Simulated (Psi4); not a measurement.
# AlCl2F (SMILES [F][Al]([Cl])[Cl]): a chain of runs

Aim: a geometry optimisation (HF-3c/MINIX), then the harmonic vibrations (HF-3c/MINIX) of AlCl2F. 

Program for the calculation: Psi4 1.11.

### Step 1. Starting point

The species is AlCl2F (4 atoms), meant as a singlet with charge 0. SMILES: `[F][Al]([Cl])[Cl]`. All atoms were displaced at random from a relaxed shape. The run starts from this shape.

Bond lengths: F1–Al2 1.772 Å, Al2–Cl3 2.120 Å, Al2–Cl4 1.953 Å. Angles: F1–Al2–Cl3 112.4°, F1–Al2–Cl4 120.9°, Cl3–Al2–Cl4 126.3°.

### Step 2. A structure relaxation at HF-3c/MINIX (density fitting) (run 1)

Contents of alcl2f.in:

```
memory 1600 mb

molecule {
  0 1
  F
  Al 1 1.771526
  Cl 2 2.120128 1 112.44032
  Cl 2 1.952715 1 120.86588 3 -173.59496
}

set {
  reference rks
  geom_maxiter 60
}

e_tot = optimize("hf-3c")
print_variables()
```

The run is started by

```bash
$ psi4 alcl2f.in alcl2f.out -n 1
```

alcl2f.out:

```text
[...]
  Running in c1 symmetry.
[...]
  Nuclear repulsion =  242.040553563620080
[...]
  Multiplicity = 1
[...]
  Nalpha       = 28
  Nbeta        = 28
[...]
    Number of basis functions: 47
[...]
   @DF-RKS iter   1: -1254.21687199291068   -8.62636e-01   6.26886e-03 DIIS/ADIIS
[...]
   @DF-RKS iter   7: -1254.32224607371381   -2.27374e-13   3.16976e-09 DIIS
[...]
    Orbital Energies [Eh]
    ---------------------
    Doubly Occupied:
       1A   -104.068456     2A   -104.067721     3A    -58.213960
       4A    -26.005486     5A    -10.495915     6A    -10.495843
       7A     -7.929130     8A     -7.928970     9A     -7.927129
      10A     -7.926796    11A     -7.926684    12A     -7.926538
      13A     -5.000579    14A     -3.288725    15A     -3.288399
      16A     -3.286186    17A     -1.568004    18A     -1.098662
      19A     -1.084635    20A     -0.683945    21A     -0.633604
      22A     -0.627119    23A     -0.570697    24A     -0.516072
      25A     -0.491647    26A     -0.491088    27A     -0.473874
      28A     -0.461963
[...]
  @DF-RKS Final Energy: -1254.32224607371381
   => Energetics <=
    Nuclear Repulsion Energy =            247.2942267213708476
    One-Electron Energy =               -2234.2248569536527611
    Two-Electron Energy =                 732.6346014934143795
    Total Energy =                      -1254.3222460737138135
[...]
 Multipole Moments:
 ------------------------------------------------------------------------------------
     Multipole            Electronic (a.u.)      Nuclear  (a.u.)        Total (a.u.)
 ------------------------------------------------------------------------------------
 L = 1.  Multiply by 2.5417464519 to convert [e a0] to [Debye]
 Dipole X            :         -0.0000844            0.0000173           -0.0000671
 Dipole Y            :          0.0001282           -0.0000733            0.0000548
 Dipole Z            :         -1.1004403            0.9402353           -0.1602051
 Magnitude           :                                                    0.1602051
[...]
  -Total Gradient:
     Atom            X                  Y                   Z
    ------   -----------------  -----------------  -----------------
       1        0.000000984951    -0.000039480285    -0.000039088535
       2       -0.000002462649    -0.000144619444     0.000019489813
       3        0.000000733548    -0.000003569551    -0.000060849295
       4        0.000000744150     0.000187669264     0.000080448030
[...]
    Final optimized geometry and variables:
    Molecular point group: c1
    Full point group: C1
    Geometry (in Angstrom), charge = 0, multiplicity = 1:
    F
    AL            1    1.551606
    CL            2    2.066796      1  120.125499
    CL            2    2.067367      1  120.172881      3  179.997241
  Variable Map:
  ----------------------------------------------------------------------------
  "CURRENT ENERGY"                    =>   -1254.322246073714
  "CURRENT REFERENCE ENERGY"          =>   -1254.322246073714
  "DD SOLVATION ENERGY"               =>       0.000000000000
  "DISPERSION CORRECTION ENERGY"      =>      -0.013784906847
[...]
```

On the terminal:

```text
Optimizer: Optimization complete!
```

Wall time 16 s (1 thread of Intel Xeon Platinum 8259CL at 2.50GHz (Skylake/Cascade Lake), shared host); peak memory 0.23 GiB.

Steps, from the record of the run:

```tsv
step	energy from the first frame kept (eV)	largest force (eV/Å)
0	0.0000	7.4228
1	-0.8197	2.9190
2	-0.8796	1.9074
3	-0.9053	1.2070
4	-0.8485	1.3381
5	-0.9107	0.4313
6	-0.9239	0.0463
7	-0.9240	0.0105
```

After the run. Bond lengths: F1–Al2 1.552 Å, Al2–Cl3 2.067 Å, Al2–Cl4 2.067 Å. Angles: F1–Al2–Cl3 120.1°, F1–Al2–Cl4 120.2°, Cl3–Al2–Cl4 119.7°.

### Step 3. The harmonic vibrations at HF-3c/MINIX (run 2)

Contents of alcl2f.inp:

```
memory 1.6 GB

molecule {
  F      0.152127     0.324617     1.597395
  Al     0.017892     0.000851     0.085894
  Cl     1.194722    -1.467473    -0.768941
  Cl    -1.338377     1.035588    -1.081951
}

set {
  reference rks
  t 298.15
  rotational_symmetry_number 2
  scf_type pk
}

energy_value, wavefunction = freq('hf-3c', return_wfn=True)
```

The run is started by

```bash
$ psi4 alcl2f.inp alcl2f.out -n 1
```

alcl2f.out, shortened:

```text
[...]
  Running in c1 symmetry.
[...]
  Nuclear repulsion =  247.294244150420354
[...]
  Multiplicity = 1
[...]
  Nalpha       = 28
  Nbeta        = 28
[...]
    Number of basis functions: 47
[...]
   @RKS iter   1: -1254.26530024325075   -7.94300e-01   5.88311e-03 DIIS/ADIIS
[...]
  -Total Gradient:
     Atom            X                  Y                   Z
    ------   -----------------  -----------------  -----------------
       1        0.000034883241    -0.000009944086     0.000089416180
       2        0.000098978004    -0.000111865191    -0.000045742242
       3        0.000016103398    -0.000000388454     0.000056397078
       4       -0.000149964648     0.000122197759    -0.000100071021
[...]
   @RKS iter  10: -1254.32258417850608   -2.27374e-13   2.01161e-09 DIIS
[...]
    Orbital Energies [Eh]
    ---------------------
    Doubly Occupied:
       1A   -104.068426     2A   -104.067690     3A    -58.213898
       4A    -26.005492     5A    -10.495935     6A    -10.495862
[...]
  @RKS Final Energy: -1254.32258417850608
   => Energetics <=
    Nuclear Repulsion Energy =            247.2942441504203543
    One-Electron Energy =               -2234.2248717285956445
    Two-Electron Energy =                 732.6342608012544133
    Total Energy =                      -1254.3225841785058492
[...]
 Multipole Moments:
 ------------------------------------------------------------------------------------
     Multipole            Electronic (a.u.)      Nuclear  (a.u.)        Total (a.u.)
 ------------------------------------------------------------------------------------
 L = 1.  Multiply by 2.5417464519 to convert [e a0] to [Debye]
 Dipole X            :          0.0951649           -0.0813034            0.0138616
 Dipole Y            :          0.2297567           -0.1962577            0.0334990
[...]
  ==> Harmonic Vibrational Analysis <==
[...]
  Freq [cm^-1]                 167.0232            238.4505            260.0566
[...]
  IR activ [km/mol]             9.9952             27.3245             85.2475
[...]
  Freq [cm^-1]                 457.3052            658.0420           1057.3376
[...]
  IR activ [km/mol]            12.4161             199.0376            95.2287
[...]
  Total E_0, Enthalpy at 0 [K]                                                        -1254.31611825 [Eh]
[...]
  Total H, Enthalpy at  298.15 [K]                                                    -1254.31033399 [Eh]
[...]
```

On the terminal:

```text
Warning: used thermodynamics relations inappropriate for low-frequency modes: ['167.0232' '238.4505' '260.0566' '457.3052']
```

Run time: 18 s. Hardware: 1 thread of Intel Xeon Platinum 8259CL at 2.50GHz (Skylake/Cascade Lake), shared host; peak memory 0.23 GiB.

### Step 4. Results

```
                                                                     quantity             value
                                  run 1, HF-3c/MINIX: total energy at the end    -1254.32225 Eh
                                            run 1, HF-3c/MINIX: dipole moment            0.41 D
                                              run 1, HF-3c/MINIX: HOMO energy         -12.57 eV
                                              run 1, HF-3c/MINIX: LUMO energy           2.91 eV
                                            run 1, HF-3c/MINIX: HOMO–LUMO gap          15.49 eV
                                             run 2, HF-3c/MINIX: total energy    -1254.32258 Eh
                               run 2, HF-3c/MINIX: lowest harmonic wavenumber          167 cm⁻¹
                              run 2, HF-3c/MINIX: highest harmonic wavenumber         1057 cm⁻¹
                                        run 2, HF-3c/MINIX: zero-point energy       17.0 kJ/mol
run 2, HF-3c/MINIX: ideal-gas entropy at 298.15 K (symmetry number 2 as used)  73.3 cal/(mol K)
```

The optimisation (run 1, HF-3c/MINIX) took 8 steps and changed the energy by -0.924 eV. All 6 modes (run 2, HF-3c/MINIX) are real, so the shape is a minimum at this level.
